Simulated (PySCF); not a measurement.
**One shape, several levels: triplet C2H5GeN**

Wanted: a comparison of 6 runs (U-revPBE/def2-SVP, UBHLYP/def2-SVP, UM06-2X/def2-SVP, UPBE/def2-SVP, UPBE0/def2-SVP, USVWN5/def2-SVP) of triplet C2H5GeN. 

Program for the calculation: PySCF 2.14.0.

1 further run of the same task is left out (set aside as unsound or not needed).

### 1 Starting point

C2H5GeN: 9 atoms, total charge 0, spin state triplet. As SMILES of the parent species, `C1=[N][GeH2][CH2]1`. Geometry: relaxed at PBE0-D4/def2-TZVP. That shape belongs to the parent species and isn't relaxed for this state.

Bond lengths: C1–N2 1.278 Å, N2–Ge3 1.910 Å, C1–C4 1.512 Å, Ge3–C4 1.983 Å, C1–H5 1.098 Å, Ge3–H6 1.538 Å, Ge3–H7 1.538 Å, C4–H8 1.092 Å, C4–H9 1.092 Å. Some angles: C1–N2–Ge3 89.9°, N2–C1–C4 114.8°, N2–Ge3–C4 74.4°, C1–C4–Ge3 80.9°, N2–C1–H5 121.7°, C4–C1–H5 123.5°, N2–Ge3–H6 115.0°, N2–Ge3–H7 115.0°, C4–Ge3–H6 118.6°, C4–Ge3–H7 118.6°.

### 2 The energy at U-revPBE/def2-SVP (run 1)

job.py reads:

```python
from pyscf import gto, dft

mol = gto.M(
    atom='''
C     -0.186800    -0.549700    -1.075100
N      1.035900    -0.182500    -1.141500
Ge     0.903900     0.560600     0.613000
C     -0.885400    -0.197100     0.218500
H     -0.675600    -1.079500    -1.903400
H      1.056500     2.089100     0.684100
H      1.776000    -0.127000     1.676700
H     -1.720500     0.497400     0.107000
H     -1.215600    -1.057700     0.803700
''',
    spin=2,
    max_memory=1860,
    verbose=4,
    basis='def2-svp',
)

myscf = dft.UKS(mol)
myscf.xc = 'revpbe'
myscf.grids.level = 5
myscf.conv_tol = 1e-10
myscf.kernel()
if not myscf.converged:
    myscf = myscf.newton().run(myscf.mo_coeff, myscf.mo_occ)

etot = myscf.e_tot
print('E = %.10f Eh' % etot)
```

Run with:

```bash
$ OMP_NUM_THREADS=1 python job.py
```

Log:

```text
PySCF version 2.14.0

[... 60 lines left out ...]
[... the frontier-level lines of each cycle are left out ...]
[... 11 lines left out ...]
[... 11 lines left out ...]
[... 11 lines left out ...]
[... 11 lines left out ...]
[... 11 lines left out ...]
[... 1 line left out ...]
cycle= 11 E= -2210.220394838  delta_E= -3.44e-08  |g|= 3.44e-05  |ddm|= 0.000342


cycle= 12 E= -2210.22039483885  delta_E= -8.51e-10  |g|= 1.06e-05  |ddm|= 6.88e-05


cycle= 13 E= -2210.22039483895  delta_E= -9.46e-11  |g|= 3.35e-06  |ddm|= 2.56e-05


Extra cycle  E= -2210.22039483891  delta_E= 3.82e-11  |g|= 6.52e-06  |ddm|= 1.75e-05
converged SCF energy = -2210.22039483891  <S^2> = 2.0047803  2S+1 = 3.0031852
E = -2210.2203948389 Eh
```

It took 44 s on 1 thread of Intel Xeon Platinum 8259CL at 2.50GHz (Skylake/Cascade Lake), shared host; peak memory 0.54 GiB.

### 3 A single-point energy at UBHLYP/def2-SVP (run 2)

run.py reads:

```python
from pyscf import gto, dft

mol = gto.M(
    atom='''
C     -0.353001    -1.038782    -2.031645
N      1.957567    -0.344875    -2.157122
Ge     1.708123     1.059380     1.158402
C     -1.673164    -0.372465     0.412905
H     -1.276699    -2.039959    -3.596905
H      1.996496     3.947827     1.292762
H      3.356154    -0.239995     3.168504
H     -3.251274     0.939950     0.202201
H     -2.297151    -1.998763     1.518773
''',
    spin=2,
    basis='def2-svp',
    max_memory=1860,
    unit='bohr',
    verbose=4,
)

ks = dft.UKS(mol)
ks.xc = 'bhandhlyp'
ks.grids.level = 5
ks.conv_tol = 1e-10
ks.kernel()
if not ks.converged:
    ks = ks.newton().run(ks.mo_coeff, ks.mo_occ)

e_tot = ks.e_tot
print('E = %.10f Eh' % e_tot)
```

Run with:

```bash
$ OMP_NUM_THREADS=1 python run.py
```

Log:

```text
PySCF version 2.14.0

[... 58 lines left out ...]
WARN: HOMO -0.0536604233740801 >= LUMO -0.287599155185452
[... 62 lines left out ...]
converged SCF energy = -2210.31130795489  <S^2> = 2.0113621  2S+1 = 3.0075652
E = -2210.3113079549 Eh
```

Wall time 49 s (1 thread of Intel Xeon Platinum 8259CL at 2.50GHz (Skylake/Cascade Lake), shared host); peak memory 0.54 GiB.

Runs 3 to 5 aren't shown in full; the table further down has their settings and results.

### 4 A single-point energy at USVWN5/def2-SVP (run 6)

job.py reads:

```python
from pyscf import gto, dft

mol = gto.M(
    atom='''
C     -0.353001    -1.038782    -2.031645
N      1.957567    -0.344875    -2.157122
Ge     1.708123     1.059380     1.158402
C     -1.673164    -0.372465     0.412905
H     -1.276699    -2.039959    -3.596905
H      1.996496     3.947827     1.292762
H      3.356154    -0.239995     3.168504
H     -3.251274     0.939950     0.202201
H     -2.297151    -1.998763     1.518773
''',
    verbose=3,
    max_memory=1860,
    basis='def2-svp',
    charge=0,
    unit='bohr',
    spin=2,
)

myscf = dft.UKS(mol, xc='svwn')
myscf.grids.level = 5
myscf.conv_tol = 1e-10
myscf.kernel()
if not myscf.converged:
    myscf = myscf.newton().run(myscf.mo_coeff, myscf.mo_occ)

e_tot = myscf.e_tot
print('E = %.10f Eh' % e_tot)
```

Run with:

```bash
$ OMP_NUM_THREADS=1 python job.py
```

Log:

```text
WARN: HOMO -0.111515915296246 >= LUMO -0.293324370213521

WARN: HOMO -0.0412151260395603 >= LUMO -0.130358815821057

WARN: HOMO -0.092426358341112 >= LUMO -0.229327324357711

WARN: HOMO -0.0548569266109702 >= LUMO -0.208565745040555

WARN: HOMO -0.0553315982153628 >= LUMO -0.203996574680564

WARN: HOMO -0.0545864027820153 >= LUMO -0.206339244348077

WARN: HOMO -0.0538128632783481 >= LUMO -0.204100972716322

WARN: HOMO -0.0542700873693169 >= LUMO -0.204586460251091

WARN: HOMO -0.0545073197701682 >= LUMO -0.204751717649684

WARN: HOMO -0.0544666971290901 >= LUMO -0.204680386023291

WARN: HOMO -0.0544709441405646 >= LUMO -0.204683431741949

WARN: HOMO -0.0544683745453982 >= LUMO -0.204682786297222

WARN: HOMO -0.0544699805432995 >= LUMO -0.204684071891004

WARN: HOMO -0.0544687145249809 >= LUMO -0.204683076996537

converged SCF energy = -2206.08227067032  <S^2> = 2.0040894  2S+1 = 3.002725
E = -2206.0822706703 Eh
```

It took 25 s on 1 thread of Intel Xeon Platinum 8259CL at 2.50GHz (Skylake/Cascade Lake), shared host; peak memory 0.34 GiB.

### 5 The series

```
run              level   energy (Eh)  dipole moment (D)  HOMO energy (eV)   ⟨S²⟩  wall time
  1  U-revPBE/def2-SVP  -2210.220395               1.82             -1.43  2.005       44 s
  2    UBHLYP/def2-SVP  -2210.311308               1.98             -4.03  2.011       49 s
  3   UM06-2X/def2-SVP  -2210.349500               1.98             -3.89  2.008       83 s
  4      UPBE/def2-SVP  -2209.928998               1.83             -1.46  2.005       44 s
  5     UPBE0/def2-SVP  -2209.998598               1.93             -2.82  2.008       43 s
  6    USVWN5/def2-SVP  -2206.082271               1.89             -1.48  2.004       25 s
```

### 6 Outcome

| quantity | value |
| --- | --- |
| run 6: total energy | -2206.08227 Eh |
| run 6: dipole moment | 1.89 D |
| run 6: HOMO energy (highest over α and β) | -1.48 eV |
| run 6: ⟨S²⟩ | 2.004 |

What this shows: The dipole moment (its size) runs from 1.82 D (U-revPBE/def2-SVP) to 1.98 D (UBHLYP/def2-SVP). Totals of different functionals can't be ranked against each other. All runs together took 4.8 min, the longest 83 s.
